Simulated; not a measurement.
# W: a trial structure relaxed, part 3 of 3

Where does W go from the start given, graphite type (P6_3/mmc, No. 194)?

DFT PBEsol, scalar-relativistic, plane waves, PAW.

### Step 4. Coarse relaxation (candidate A)

input.yaml

```yaml
crystal:
  lattice:
    - [4.2846161222, 0.0, 0.0]
    - [-2.1423080611, 3.7105864073, 0.0]
    - [0.0, 0.0, 4.9793406143]
  atoms:
    - { symbol: W, position: [0.0, 0.0, 0.25] }
    - { symbol: W, position: [0.0, 0.0, 0.75] }
    - { symbol: W, position: [0.3333333333, 0.6666666667, 0.75] }
    - { symbol: W, position: [0.6666666667, 0.3333333333, 0.25] }
basis:
  ecutwfc: 420
kpoints:
  mp_grid: { grid: [6, 6, 4] }
hamiltonian:
  xc: pbesol
scf:
  occupations: { method: gaussian, width: 0.1 }
  lower_state_search: "off"
output:
  forces: true
  stress: true
  eigenvalues: true
relax:
  adjacent_minimum: "off"
  f_tol: 0.04
  max_steps: 70
  cell: { stress_tol: 0.4 }
```

Log:

```text
Warning: RAYON_NUM_THREADS=1 ignored (pool sized by the plan → 1); use --threads N
Engine: dft, aarch64-unknown-linux-gnu
Pseudopotentials: kind: paw
Pseudopotential: W, paw, valence charge 14, recommended cutoff 420 eV (normal), W.paw
Functional definition: PBEsol
  exchange = pbesol_x
  correlation = pbesol_c
Crystal: 4 atoms, lattice volume = 79.164 Å³
Basis set: ecut = 420 eV, 1511 PW (Γ), exchange–correlation on 60×60×72 points (8 copies of the dense FFT grid, shifted against one another)
Bands: 34, of which v1, the nominal top of the filled ones, is band 28 counted from 1 (27 counted from 0)
Symmetry: 24 space group operations
Space group: P63/mmc (ITA 194), of the structure as read, at distance tolerance 4.3e-5 Å
k-points: 21 of 144
Non-local potential: W, projectors of the file, l = 0: 3, l = 1: 2, l = 2: 2, l = 3: 1
PAW form: soft (Blöchl's): semilocal exchange-correlation on the pseudo side does not see the compensation charge
PAW frozen core: W, regenerated for the run's functional, and the local potential with it (the file was generated under x = pbe(κ = 0.804, μ = 0.2195149727645171), c = pbe(β = 0.06672455060314922))
PAW one-centre angular grid: W, 590 points (default); XC on 64 Gauss nodes
Initial density: superposition of atomic densities (neutral atoms: chi_scale 0, normalization atom), corrected by the library's trained network
Initial wavefunctions: pseudopotential atomic-orbital guess
Functional: x = pbesol(κ = 0.804, μ = 0.12345679012345678), c = pbesol(β = 0.046)
SCF iter   1: F=—  HF=-41019.278883 eV  |F-HF|=—  |Δ(HF+E_count)|=         —  Δρ=8.98e-3  dr2=5.08e-2  ethr=1.77e-3  ⟨swp⟩=4.5  Hψ=2813  notcnv=0
preconditioner: auto → Resta (q_TF=auto, 2.575 Å⁻¹)  ε∞=21.9  [insulator: Δε(μ)=0.156 eV  Ē_g=4.474 eV  σ=0.100 eV  W_gap=0.55  n_scr=22 (ndim 8)  ℏωp=20.4 eV  f_vac=0.000  D(μ)=1.48/eV (n_scr^D=8)  ε∞_Penn≈21.9]
SCF iter   2: F=—  HF=-41019.268089 eV  |F-HF|=—  |Δ(HF+E_count)|=   1.08e-2  Δρ=5.07e-3  dr2=1.66e-2  ethr=9.07e-5  ⟨swp⟩=1.0  Hψ=882  notcnv=0
SCF iter   3: F=—  HF=-41019.263482 eV  |F-HF|=—  |Δ(HF+E_count)|=   4.61e-3  Δρ=5.06e-4  dr2=1.80e-4  ethr=2.96e-5  ⟨swp⟩=2.0  Hψ=928  notcnv=0
SCF iter   4: F=—  HF=-41019.263478 eV  |F-HF|=—  |Δ(HF+E_count)|=   4.55e-6  Δρ=1.23e-4  dr2=1.78e-5  ethr=3.22e-7  ⟨swp⟩=2.3  Hψ=1038  notcnv=0
SCF iter   5: F=—  HF=-41019.263473 eV  |F-HF|=—  |Δ(HF+E_count)|=   4.14e-6  Δρ=3.82e-5  dr2=1.42e-6  ethr=3.17e-8  ⟨swp⟩=2.0  Hψ=870  notcnv=0
SCF iter   6: F=-41019.263473 eV  HF=-41019.263473 eV  |F-HF|=8.79e-9  |Δ(HF+E_count)|=   9.31e-9  Δρ=9.58e-6  dr2=8.72e-8  ethr=1.79e-10  ⟨swp⟩=7.6  Hψ=3078  notcnv=0
SCF 1 converged in 6 iterations: F = -41019.263473 eV  dr2 = 8.72e-8
relax step   1: F+E_penalty+E_count = -41019.26347341 eV  Δ(F+E_penalty+E_count) = +0.000e0 eV  max|allowed force component| = 3.146e-16 eV/Å  Δτ_max = 0.0000 Å  P = -0.534 GPa  Ω = 79.164 Å³  (6 SCF iters, dr2 threshold 1.00e-7 eV, accepted)
Crystal: 4 atoms, lattice volume = 78.130 Å³
Initial density: handed on by an earlier stage of this run
Initial wavefunctions: those handed on with the density
iter 1 solved again at ethr=5.38e-5 eV; its pass at ethr=3.10e-3 eV (dr2=3.01e-2 eV) is discarded
SCF iter   1: F=—  HF=-41019.276647 eV  |F-HF|=—  |Δ(HF+E_count)|=         —  Δρ=4.17e-3  dr2=3.05e-2  ethr=5.38e-5  ⟨swp⟩=1.1  Hψ=3727  notcnv=0
preconditioner: auto → Resta (q_TF=auto, 2.581 Å⁻¹)  ε∞=22.0  [insulator: Δε(μ)=0.141 eV  Ē_g=4.493 eV  σ=0.100 eV  W_gap=0.54  n_scr=20 (ndim 8)  ℏωp=20.6 eV  f_vac=0.000  D(μ)=1.68/eV (n_scr^D=8)  ε∞_Penn≈22.0]
SCF iter   2: F=—  HF=-41019.273238 eV  |F-HF|=—  |Δ(HF+E_count)|=   3.41e-3  Δρ=2.05e-3  dr2=6.40e-3  ethr=5.38e-5  ⟨swp⟩=1.0  Hψ=714  notcnv=0
SCF iter   3: F=—  HF=-41019.272162 eV  |F-HF|=—  |Δ(HF+E_count)|=   1.08e-3  Δρ=2.34e-4  dr2=3.71e-5  ethr=1.14e-5  ⟨swp⟩=1.9  Hψ=801  notcnv=0
SCF iter   4: F=—  HF=-41019.272170 eV  |F-HF|=—  |Δ(HF+E_count)|=   7.60e-6  Δρ=4.42e-5  dr2=9.66e-7  ethr=6.62e-8  ⟨swp⟩=2.0  Hψ=1176  notcnv=0
iter 5 did not close the SCF: its close was put off for the readings that it lacked (scf_convergence_deferred on its scf_iter line)
SCF iter   5: F=-41019.272170 eV  HF=-41019.272170 eV  |F-HF|=8.61e-8  |Δ(HF+E_count)|=   1.13e-7  Δρ=8.54e-6  dr2=1.14e-7  ethr=1.72e-9  ⟨swp⟩=2.0  Hψ=1003  notcnv=0
SCF iter   6: F=-41019.272170 eV  HF=-41019.272170 eV  |F-HF|=6.55e-10  |Δ(HF+E_count)|=   2.22e-8  Δρ=1.36e-6  dr2=1.98e-9  ethr=2.03e-10  ⟨swp⟩=3.0  Hψ=2394  notcnv=0
SCF 2 converged in 6 iterations: F = -41019.272170 eV  dr2 = 1.98e-9
relax step   2: F+E_penalty+E_count = -41019.27216986 eV  Δ(F+E_penalty+E_count) = -8.696e-3 eV  max|allowed force component| = 3.701e-16 eV/Å  Δτ_max = 0.0000 Å  P = +1.416 GPa  Ω = 78.130 Å³  energy of the carried Pulay correction = +3.190e-4 eV  (6 SCF iters, dr2 threshold 4.00e-7 eV, accepted)
Crystal: 4 atoms, lattice volume = 78.910 Å³
iter 1 solved again at ethr=1.23e-5 eV; its pass at ethr=3.10e-3 eV (dr2=6.91e-3 eV) is discarded
SCF iter   1: F=—  HF=-41019.281216 eV  |F-HF|=—  |Δ(HF+E_count)|=         —  Δρ=1.88e-3  dr2=7.00e-3  ethr=1.23e-5  ⟨swp⟩=1.7  Hψ=3455  notcnv=0
preconditioner: auto → Resta (q_TF=auto, 2.577 Å⁻¹)  ε∞=22.2  [insulator: Δε(μ)=0.143 eV  Ē_g=4.447 eV  σ=0.100 eV  W_gap=0.53  n_scr=22 (ndim 8)  ℏωp=20.5 eV  f_vac=0.000  D(μ)=1.62/eV (n_scr^D=8)  ε∞_Penn≈22.2]
SCF iter   2: F=—  HF=-41019.280468 eV  |F-HF|=—  |Δ(HF+E_count)|=   7.48e-4  Δρ=8.74e-4  dr2=1.35e-3  ethr=1.23e-5  ⟨swp⟩=1.1  Hψ=717  notcnv=0
SCF iter   3: F=—  HF=-41019.280244 eV  |F-HF|=—  |Δ(HF+E_count)|=   2.24e-4  Δρ=1.22e-4  dr2=1.70e-5  ethr=2.41e-6  ⟨swp⟩=1.8  Hψ=789  notcnv=0
SCF iter   4: F=—  HF=-41019.280246 eV  |F-HF|=—  |Δ(HF+E_count)|=   1.71e-6  Δρ=2.62e-5  dr2=6.31e-7  ethr=3.04e-8  ⟨swp⟩=2.0  Hψ=961  notcnv=0
iter 5 did not close the SCF: its close was put off for the readings that it lacked (scf_convergence_deferred on its scf_iter line)
SCF iter   5: F=-41019.280246 eV  HF=-41019.280246 eV  |F-HF|=1.35e-8  |Δ(HF+E_count)|=   1.13e-7  Δρ=5.14e-6  dr2=3.58e-8  ethr=1.13e-9  ⟨swp⟩=2.1  Hψ=925  notcnv=0
SCF iter   6: F=-41019.280246 eV  HF=-41019.280246 eV  |F-HF|=3.35e-10  |Δ(HF+E_count)|=   4.61e-9  Δρ=1.30e-6  dr2=1.74e-9  ethr=6.40e-11  ⟨swp⟩=2.0  Hψ=1898  notcnv=0
SCF 3 converged in 6 iterations: F = -41019.280246 eV  dr2 = 1.74e-9
relax step   3: F+E_penalty+E_count = -41019.28024601 eV  Δ(F+E_penalty+E_count) = -8.076e-3 eV  max|allowed force component| = 1.665e-16 eV/Å  Δτ_max = 0.0000 Å  P = -0.341 GPa  Ω = 78.910 Å³  energy of the carried Pulay correction = +9.280e-5 eV  (6 SCF iters, dr2 threshold 4.00e-7 eV, accepted)
Initial wavefunctions: pseudopotential atomic-orbital guess (no wavefunctions were taken with the density)
iter 1 solved again at ethr=2.30e-8 eV; its pass at ethr=3.10e-3 eV (dr2=1.29e-5 eV) is discarded
SCF iter   1: F=—  HF=-41019.280130 eV  |F-HF|=—  |Δ(HF+E_count)|=         —  Δρ=4.53e-5  dr2=1.23e-7  ethr=2.30e-8  ⟨swp⟩=3.5  Hψ=4984  notcnv=0
preconditioner: auto → Resta (q_TF=auto, 2.577 Å⁻¹)  ε∞=22.2  [insulator: Δε(μ)=0.147 eV  Ē_g=4.449 eV  σ=0.100 eV  W_gap=0.54  n_scr=22 (ndim 8)  ℏωp=20.5 eV  f_vac=0.000  D(μ)=1.59/eV (n_scr^D=8)  ε∞_Penn≈22.2]
SCF iter   2: F=—  HF=-41019.280133 eV  |F-HF|=—  |Δ(HF+E_count)|=   2.28e-6  Δρ=2.33e-5  dr2=3.28e-8  ethr=2.20e-10  ⟨swp⟩=2.0  Hψ=931  notcnv=0
iter 3 did not close the SCF: its close was put off for the readings that it lacked (scf_convergence_deferred on its scf_iter line)
SCF iter   3: F=-41019.280133 eV  HF=-41019.280133 eV  |F-HF|=1.46e-11  |Δ(HF+E_count)|=   9.48e-8  Δρ=7.27e-7  dr2=1.84e-10  ethr=5.85e-11  ⟨swp⟩=2.6  Hψ=1289  notcnv=0
iter 4 did not close the SCF: its close was put off for the readings that it lacked (scf_convergence_deferred on its scf_iter line)
SCF iter   4: F=-41019.280133 eV  HF=-41019.280133 eV  |F-HF|=2.18e-11  |Δ(HF+E_count)|=  2.18e-11  Δρ=1.43e-7  dr2=1.77e-11  ethr=1.00e-12  ⟨swp⟩=1.0  Hψ=714  notcnv=0
iter 5 did not close the SCF: its close was put off for the readings that it lacked (scf_convergence_deferred on its scf_iter line)
SCF iter   5: F=-41019.280133 eV  HF=-41019.280133 eV  |F-HF|=2.91e-11  |Δ(HF+E_count)|=  7.28e-12  Δρ=4.80e-8  dr2=2.49e-12  ethr=1.00e-12  ⟨swp⟩=1.0  Hψ=714  notcnv=0
iter 6 did not close the SCF: its close was put off for the readings that it lacked (scf_convergence_deferred on its scf_iter line)
SCF iter   6: F=-41019.280133 eV  HF=-41019.280133 eV  |F-HF|=1.46e-11  |Δ(HF+E_count)|=  1.46e-11  Δρ=8.76e-9  dr2=8.94e-14  ethr=1.00e-12  ⟨swp⟩=1.0  Hψ=714  notcnv=0
SCF iter   7: F=-41019.280133 eV  HF=-41019.280133 eV  |F-HF|=1.46e-11  |Δ(HF+E_count)|=  1.46e-11  Δρ=1.65e-9  dr2=2.85e-15  ethr=1.00e-12  ⟨swp⟩=1.0  Hψ=1514  notcnv=0
SCF 4 converged in 7 iterations: F = -41019.280133 eV  dr2 = 2.85e-15
relax step   4: F+E_penalty+E_count = -41019.28013283 eV  Δ(F+E_penalty+E_count) = +1.132e-4 eV  max|allowed force component| = 8.558e-17 eV/Å  Δτ_max = 0.0000 Å  P = -0.341 GPa  Ω = 78.910 Å³  stress off target by 3.56e-1 GPa  SCF on the basis re-selected at this cell (its energy is not comparable with the rows above)  (7 SCF iters)
basis re-selected at this cell: Δ(F+E_penalty+E_count) = +1.132e-4 eV, ΔP = -0.001 GPa vs the last step (what re-selecting the basis moved, of the pressure what is left beyond the Pulay correction that the steps carried, after the strain that the cell walked since its last selection, with what the two solves' SCF thresholds leave and, on support functions, any second-order correction that the steps lacked; it is no measure of the basis error at this ecutwfc). This SCF's stress stands 3.56e-1 GPa from its target on what of the cell is left free (relax.cell.stress_tol is 4.00e-1 GPa) and its largest allowed force component is 8.56e-17 eV/Å (relax.f_tol is 4.00e-2 eV/Å): within both
SCF converged after 7 iterations
Free energy (F): -41019.280133 eV
Harris-Foulkes:  -41019.280133 eV  (|F-HF|=1.46e-11)
Internal energy: -41019.272187 eV  (E = F + TS)
E sigma→0 (E₀):  -41019.276160 eV
Entropy (-TS):   -0.007946 eV (-1.986 meV/atom)
Fermi energy:    16.821597 eV
--- Per-component energies (eV) ---
  E_band       = -611.084475
  E_kinetic    = 1795.953846
  E_local      = -3537.944291  (includes V_loc(G=0)·N_el)
  E_nonlocal   = 24.072671
  E_hartree    = 1281.945194
  E_xc         = -1054.174049
  E_vxc        = -946.005472  (∫ρ·V_xc dr)
  E_paw        = -33746.913434  (= ΣΔE_a)
  E_vpaw       = -511.051362  (= ΣTr[D̂ρ^β])
  E_aug_tail   = -0.000257  (compensation charges beyond the density's cutoff)
  E_ewald      = -5783.099036
  E_core_change = 0.887169  (= ΣΔE_core)
  E_smearing   = -0.007946  (= −TS)
  E_closure    = 0.000000  (closes the sum)
  Σ components = -41019.280133   (vs F -41019.280133, Δ=0.00e0)
--- Forces (eV/Å), atoms counted from 1 ---
  atom   1  W     -0.00000000     0.00000000     0.00000000
  atom   2  W      0.00000000    -0.00000000    -0.00000000
  atom   3  W     -0.00000000     0.00000000     0.00000000
  atom   4  W      0.00000000    -0.00000000    -0.00000000
  max |Σ_I F_I| component: 1.02e-16 eV/Å
--- Stress (GPa, compression-positive) ---
       -0.356288       0.000000       0.000000
       -0.000000      -0.356288       0.000000
        0.000000       0.000000      -0.311099
  P = ⅓ Tr σ = -0.3412 GPa (-3.412 kbar)
--- Band table (eV; the first three rows and the last of 21) ---
  k-point 0: bands = ["-56.9092", "-56.8923", "-56.3122", "-56.1064", "-21.9725", "-21.5659", "-21.5659", "-21.4697", "-21.4697", "-21.2276", "-21.2225", "-20.1515", "-20.1515", "-20.0127", "-20.0127", "-19.6567", "9.1453", "12.8378", "12.8966", "13.3313", "13.3313", "15.5546", "15.5546", "15.8380", "15.8380", "16.1467", "16.1467", "17.2076", "17.2076", "17.4005", "17.5547", "17.8881", "17.8881", "19.6867"]
  k-point 1: bands = ["-56.9063", "-56.8944", "-56.2829", "-56.1373", "-21.7090", "-21.5500", "-21.5500", "-21.4819", "-21.4819", "-21.2432", "-21.1818", "-20.1341", "-20.1341", "-20.0360", "-20.0360", "-20.0114", "9.7299", "12.4289", "13.6654", "13.6654", "13.7958", "15.0851", "15.0851", "15.7912", "15.7912", "16.3047", "16.7547", "16.7547", "17.2883", "17.2883", "17.5788", "18.0116", "18.0116", "19.8503"]
  k-point 2: bands = ["-56.9000", "-56.9000", "-56.2109", "-56.2109", "-21.5140", "-21.5140", "-21.5140", "-21.5140", "-21.3274", "-21.3274", "-20.7781", "-20.7781", "-20.0880", "-20.0880", "-20.0880", "-20.0880", "11.1080", "11.1080", "14.3479", "14.3479", "14.3479", "14.3479", "15.4635", "15.4635", "16.5439", "16.5439", "16.5439", "16.5439", "17.6657", "17.6657", "17.6657", "17.6657", "18.5373", "18.5373"]
  k-point 20: bands = ["-56.8717", "-56.8717", "-56.2421", "-56.2421", "-21.6775", "-21.6775", "-21.2513", "-21.2513", "-21.0681", "-21.0681", "-20.8458", "-20.8458", "-20.5584", "-20.5584", "-19.9044", "-19.9044", "12.8336", "12.8336", "13.0136", "13.0136", "14.0068", "14.0068", "15.4078", "15.4078", "15.4891", "15.4891", "15.7974", "15.7974", "17.9416", "17.9416", "18.0009", "18.0009", "20.3043", "20.3043"]
--- Relaxed structure (3 steps of the walk, 3 accepted, 1 SCFs on fresh bases) ---
  F+E_penalty+E_count = -41019.28013283 eV   max|allowed force component| = 8.558e-17 eV/Å   (the final SCF, on the basis selected at the relaxed cell)
  cell:  # Å, volume = 78.9101 Å³
    - [4.30455600738043, 8.199719902503809e-33, 6.155363776817771e-19]
    - [-2.152278003690215, 3.727854854404369, -3.077681888408879e-19]
    - [7.153418643703173e-19, 8.933676284793293e-34, 4.917508237554765]
  atoms:
    - { symbol: W, position: [-6.018531076210112e-36, -3.8408704242669636e-33, 0.25000000000000006] }
    - { symbol: W, position: [-1.564818079814629e-33, 3.6332558067390184e-33, 0.7500000000000001] }
    - { symbol: W, position: [0.3333333333333334, 0.666666666666667, 0.7500000000000001] }
    - { symbol: W, position: [0.6666666666666667, 0.3333333333333334, 0.25000000000000006] }
```

Run time: 14 s. Hardware: 1 thread of an Arm CPU, shared host; peak memory 0.35 GiB.

The steps of the relaxation:

```
step  E - E(step 1) (eV/cell)  largest force component (eV/Å)  pressure (GPa)  volume (Å³)
   1                   0.0000                          0.0000           -0.53        79.16
   2                  -0.0087                          0.0000            1.42        78.13
   3                  -0.0168                          0.0000           -0.34        78.91
   4                  -0.0167                          0.0000           -0.34        78.91
```

Step 1 is the start. Step 4 repeats the geometry before it on a plane-wave basis chosen anew for that cell, so its energy need not be comparable with the rows above.

|  | before | after | change |
| --- | --- | --- | --- |
| a (Å) | 4.285 | 4.305 | +0.5 % |
| b (Å) | 4.285 | 4.305 | +0.5 % |
| c (Å) | 4.979 | 4.918 | -1.2 % |
| volume (Å³/atom) | 19.79 | 19.73 | -0.3 % |
| shortest distance (Å) | 2.474 | 2.459 | -0.6 % |
| space group (0.01 Å) | P6_3/mmc | P6_3/mmc | same |

The run keeps the 24 symmetry operations of the start, so it could not have lowered the symmetry.

### Step 5. The relaxation (candidate A)

input.yaml

```yaml
crystal:
  lattice:
    - [4.3045560074, 0.0, 0.0]
    - [-2.1522780037, 3.7278548544, 0.0]
    - [0.0, 0.0, 4.9175082376]
  atoms:
    - { symbol: W, position: [0.0, 0.0, 0.25] }
    - { symbol: W, position: [0.0, 0.0, 0.75] }
    - { symbol: W, position: [0.3333333333, 0.6666666667, 0.75] }
    - { symbol: W, position: [0.6666666667, 0.3333333333, 0.25] }
basis:
  ecutwfc: 420
kpoints:
  mp_grid: { grid: [12, 12, 10] }
hamiltonian:
  xc: pbesol
scf:
  occupations: { method: gaussian, width: 0.1 }
output:
  forces: true
  stress: true
  eigenvalues: true
relax:
  adjacent_minimum: "off"
  f_tol: 0.01
  max_steps: 80
  cell: { stress_tol: 0.05 }
```

Log, cut to the lines that bear on the results:

```text
Warning: RAYON_NUM_THREADS=1 ignored (pool sized by the plan → 1); use --threads N
[...]
[... 3 set-up lines as earlier in the session ...]
[...]
Crystal: 4 atoms, lattice volume = 78.910 Å³
Basis set: ecut = 420 eV, 1511 PW (Γ), exchange–correlation on 60×60×72 points (8 copies of the dense FFT grid, shifted against one another)
[...]
  cell:  # Å, volume = 78.8125 Å³
    - [4.3079676958385935, -1.4012943487839166e-33, 1.2241192012365248e-33]
    - [-2.1539838479192968, 3.730809463278936, -3.888767952432843e-34]
    - [1.3984290703974526e-33, 2.9440612008367428e-34, 4.903650472692406]
  atoms:
    - { symbol: W, position: [1.2460550398106436e-33, 2.0148656738132744e-33, 0.25] }
    - { symbol: W, position: [-8.364585130491655e-34, -1.9115392290023375e-33, 0.75] }
    - { symbol: W, position: [0.3333333333333332, 0.6666666666666665, 0.75] }
    - { symbol: W, position: [0.6666666666666666, 0.3333333333333332, 0.25] }
```

Run time: 72 s. Hardware: 1 thread of an Arm CPU, shared host; peak memory 0.48 GiB.

The steps of the relaxation:

```
step  energy from step 1 (eV/cell)  largest force component (eV/Å)  pressure (GPa)  volume (Å³)
   1                        0.0000                          0.0000           -0.21        78.91
   2                       -0.0005                          0.0000            0.35        78.65
   3                       -0.0008                          0.0000           -0.03        78.81
   4                       -0.0007                          0.0000           -0.03        78.81
```

Step 1 is the start. Step 4 repeats the geometry before it on a plane-wave basis chosen anew for that cell, so its energy need not be comparable with the rows above.

|  | before | after | change |
| --- | --- | --- | --- |
| a (Å) | 4.305 | 4.308 | +0.1 % |
| b (Å) | 4.305 | 4.308 | +0.1 % |
| c (Å) | 4.918 | 4.904 | -0.3 % |
| volume (Å³/atom) | 19.73 | 19.70 | -0.1 % |
| shortest distance (Å) | 2.459 | 2.452 | -0.3 % |
| space group (0.01 Å) | P6_3/mmc | P6_3/mmc | same |

Forces and stress were held to the start's 24 operations: a distortion of lower symmetry was not tested.

### Step 6. Ranking

This closing draws on all 3 parts.

Rows marked E are candidates relaxed earlier by the same steps.

| candidate | start | space group at the end | atoms | volume (Å³/atom) | energy above the lowest (meV/atom) | gap on the mesh (eV) |
| --- | --- | --- | --- | --- | --- | --- |
| E1 | lonsdaleite type (P6_3/mmc, No. 194) | P6_3/mmc | 4 | 16.51 | 0.0 | 0.00 |
| E2 | simple hexagonal type (P6/mmm, No. 191) | P6/mmm | 1 | 16.94 | 246.7 | 0.00 |
| A | graphite type (P6_3/mmc, No. 194) | P6_3/mmc | 4 | 19.70 | 800.1 | 0.00 |

**Reading.** E1 (P6_3/mmc) is lowest, 247 meV/atom under E2. The ranking holds among these candidates alone. Spin-orbit coupling is left out for W.
